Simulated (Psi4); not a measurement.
# SiHOF2 (SMILES O[Si](F)F): UM06-L/6-311+G(d,p)

What is the energy change on altering one bond length of SiHOF2 at UM06-L/6-311+G**? 

Program for the calculation: Psi4 1.11.

2 further runs of the same task are left out: 2 set aside as unsound or not needed.

## 1. The molecule

SiHOF2 has 5 atoms, charge 0, and is taken as a doublet. SMILES: `O[Si](F)F`. The shape is that of a PBE0-D4/def2-TZVP optimisation. This is one conformer, not always the lowest.

Bond lengths: O1–Si2 1.627 Å, Si2–F3 1.584 Å, Si2–F4 1.592 Å, O1–H5 0.959 Å. Angles: O1–Si2–F3 105.6°, O1–Si2–F4 111.0°, F3–Si2–F4 107.4°, Si2–O1–H5 118.5°.

## 2. A single-point energy at UM06-L/6-311+G(d,p)

calc.in

```
memory 1.6 GB

molecule {
  0 2
  O      0.144800     1.087900    -0.214100
  Si    -0.086900    -0.365800     0.478600
  F      1.362100    -0.934000     0.772500
  F     -0.797000    -1.371300    -0.531000
  H     -0.623100     1.583200    -0.506000
  symmetry c1
}

set reference uks
set puream true
set e_convergence 1e-09
set d_convergence 1e-08
set scf_type pk
set dft_radial_points 99
set dft_spherical_points 590
set maxiter 200

result, w = energy('m06-l/6-311+G**', return_wfn=True)
oeprop(w, 'QUADRUPOLE', 'LOWDIN_CHARGES', 'MULLIKEN_CHARGES')
```

Started as:

```
$ psi4 -n 1 calc.in calc.out
```

calc.out:

```text
[...]
  Running in c1 symmetry.
[...]
  Nuclear repulsion =  177.109287461459019
[...]
  Multiplicity = 2
[...]
  Nalpha       = 21
  Nbeta        = 20
[...]
    Number of basis functions: 102
[...]
   @UKS iter   1:  -564.86154447332478   -2.21215e-01   9.49033e-03 DIIS/ADIIS
[...]
   @UKS iter  13:  -565.16329571649590   -1.93268e-12   8.67396e-09 DIIS
[...]
   @S^2 Observed:                7.522428374E-01
[...]
  @UKS Final Energy:  -565.16329571649590
   => Energetics <=
    Nuclear Repulsion Energy =            177.1092874614590187
    One-Electron Energy =               -1136.7372095998657642
    Two-Electron Energy =                 445.4307446025976560
    DFT Exchange-Correlation Energy =     -50.9661181806867347
    Empirical Dispersion Energy =           0.0000000000000000
    VV10 Nonlocal Energy =                  0.0000000000000000
    Total Energy =                       -565.1632957164958952
[...]
 Multipole Moments:
 ------------------------------------------------------------------------------------
     Multipole            Electronic (a.u.)      Nuclear  (a.u.)        Total (a.u.)
 ------------------------------------------------------------------------------------
 L = 1.  Multiply by 2.5417464519 to convert [e a0] to [Debye]
 Dipole X            :          0.2116733           -1.0073125           -0.7956392
 Dipole Y            :         -2.6043298            3.2666125            0.6622827
 Dipole Z            :          0.6450522           -0.5366228            0.1084295
 Magnitude           :                                                    1.0408732
 L = 2.  Multiply by 1.3450342976 to convert [e a0^2] to [Debye ang]
 Quadrupole XX       :       -102.2296407           80.7424487          -21.4871920
 Quadrupole XY       :         -5.4226238            2.7026840           -2.7199398
[...]
  Mulliken Charges: (a.u.)
   Center  Symbol    Alpha    Beta     Spin     Total
       1     O     4.19193  4.25652 -0.06459 -0.44846
       2    SI     7.29336  6.09511  1.19826  0.61153
       3     F     4.58097  4.64696 -0.06599 -0.22793
       4     F     4.57919  4.64923 -0.07005 -0.22842
       5     H     0.35454  0.35218  0.00236  0.29328
   Total alpha = 21.00000, Total beta = 20.00000, Total charge =  0.00000
  Lowdin Charges: (a.u.)
   Center  Symbol    Alpha    Beta     Spin     Total
       1     O     4.24811  4.12882  0.11929 -0.37693
[...]
```

It took 26 s on 1 thread of Intel Xeon 6975P-C (Granite Rapids), shared host; peak memory 0.74 GiB.

## 3. The distorted shape: energy and gradient at UM06-L/6-311+G(d,p)

run.py

```python
import psi4

psi4.set_memory('1600 MB')
psi4.set_num_threads(1)
psi4.core.set_output_file('output.dat', False)

m = psi4.geometry("""
0 2
O     -0.579707     1.372003    -0.361051
Si    -0.811407    -0.081697     0.331649
F      1.362100    -0.934000     0.772500
F     -1.521507    -1.087197    -0.677951
H     -1.347607     1.867303    -0.652951
symmetry c1
""")

psi4.set_options({
    'reference': 'uks',
    'puream': True,
    'e_convergence': 1e-09,
    'd_convergence': 1e-08,
    'scf_type': 'pk',
    'dft_radial_points': 99,
    'dft_spherical_points': 590,
    'maxiter': 200,
})

E, wfn = psi4.gradient('m06-l/6-311+G**', return_wfn=True)
psi4.oeprop(wfn, 'MAYER_INDICES', 'LOWDIN_CHARGES', 'QUADRUPOLE', title='M06-L')
print('gradient / Eh bohr^-1')
print(E.np.round(6))
print(f'energy = {wfn.energy():.10f} Eh')
```

Started as:

```
$ python run.py
```

output.dat:

```text
[...]
  Running in c1 symmetry.
[...]
  Nuclear repulsion =  156.298859823564754
[...]
  Multiplicity = 2
[...]
  Nalpha       = 21
  Nbeta        = 20
[...]
    Number of basis functions: 102
[...]
   @UKS iter   1:  -564.69826846027331   -3.84161e-01   9.98736e-03 ADIIS/DIIS
[...]
   @UKS iter  15:  -565.06719133017805   -7.95808e-12   9.17686e-09 DIIS
[...]
   @S^2 Observed:                7.646803116E-01
[...]
    Orbital Energies [Eh]
    ---------------------
    Alpha Occupied:
       1A    -65.968592     2A    -24.551312     3A    -24.440978
       4A    -19.045162     5A     -5.371744     6A     -3.684629
       7A     -3.682063     8A     -3.680106     9A     -1.228813
      10A     -1.063119    11A     -1.059134    12A     -0.593689
      13A     -0.526519    14A     -0.454029    15A     -0.452757
      16A     -0.415441    17A     -0.373077    18A     -0.361629
      19A     -0.298300    20A     -0.296650    21A     -0.273242
    Alpha Virtual:
      22A     -0.095042    23A     -0.038064    24A     -0.011553
      25A      0.009117    26A      0.039427    27A      0.047028
[...]
  @UKS Final Energy:  -565.06719133017805
   => Energetics <=
    Nuclear Repulsion Energy =            156.2988598235647544
    One-Electron Energy =               -1095.1463208398581628
    Two-Electron Energy =                 424.5595370747154220
    DFT Exchange-Correlation Energy =     -50.7792673886000472
    Empirical Dispersion Energy =           0.0000000000000000
    VV10 Nonlocal Energy =                  0.0000000000000000
    Total Energy =                       -565.0671913301780478
[...]
  -Total Gradient:
     Atom            X                  Y                   Z
    ------   -----------------  -----------------  -----------------
       1        0.001911040783     0.000850947888    -0.002449750948
       2       -0.061396238998     0.019101161530    -0.021097620145
       3        0.054466167066    -0.021622350604     0.011847432261
       4        0.005092257762     0.005094584100     0.007144281786
       5       -0.000006181627    -0.003142122131     0.004422062704
[...]
 Multipole Moments:
 ------------------------------------------------------------------------------------
     Multipole            Electronic (a.u.)      Nuclear  (a.u.)        Total (a.u.)
 ------------------------------------------------------------------------------------
 L = 1.  Multiply by 2.5417464519 to convert [e a0] to [Debye]
 Dipole X            :         -0.4199610           -1.5377291           -1.9576901
 Dipole Y            :         -2.3057370            3.4746063            1.1688693
 Dipole Z            :          0.4414931           -0.6442066           -0.2027135
 Magnitude           :                                                    2.2890825
 L = 2.  Multiply by 1.3450342976 to convert [e a0^2] to [Debye ang]
 Quadrupole XX       :       -176.0715601          152.3734186          -23.6981414
 Quadrupole XY       :         25.0980522          -26.8656505           -1.7675983
[...]
```

On the terminal:

```text
gradient / Eh bohr^-1
[[ 1.9110e-03  8.5100e-04 -2.4500e-03]
 [-6.1396e-02  1.9101e-02 -2.1098e-02]
 [ 5.4466e-02 -2.1622e-02  1.1847e-02]
 [ 5.0920e-03  5.0950e-03  7.1440e-03]
 [-6.0000e-06 -3.1420e-03  4.4220e-03]]
energy = -565.0671913302 Eh
```

Run time: 30 s. Hardware: 1 thread of Intel Xeon 6975P-C (Granite Rapids), shared host; peak memory 0.72 GiB.

## 4. Summary of results

At UM06-L/6-311+G**:

```
                                                          quantity          value
                                         first shape: total energy  -565.16330 Eh
                                        first shape: dipole moment         2.65 D
                   first shape: HOMO energy (highest over α and β)       -6.15 eV
                    first shape: LUMO energy (lowest over α and β)       -3.87 eV
                                                 first shape: ⟨S²⟩          0.752
                                     distorted shape: total energy  -565.06719 Eh
                                    distorted shape: dipole moment         5.82 D
               distorted shape: HOMO energy (highest over α and β)       -7.44 eV
                distorted shape: LUMO energy (lowest over α and β)       -5.66 eV
                                             distorted shape: ⟨S²⟩          0.765
                         distorted shape: largest force on an atom     3.480 eV/Å
energy change with the Si2–F3 bond stretched from 1.584 to 2.376 Å       2.615 eV
```

With the Si2–F3 bond stretched from 1.584 to 2.376 Å the energy rises by 2.62 eV (60 kcal/mol). The first shape isn't relaxed at this level, so the change isn't measured from a minimum. Mulliken charges (first shape) run from -0.45 on O1 to +0.61 on Si2; in a basis this large or diffuse they mean little.
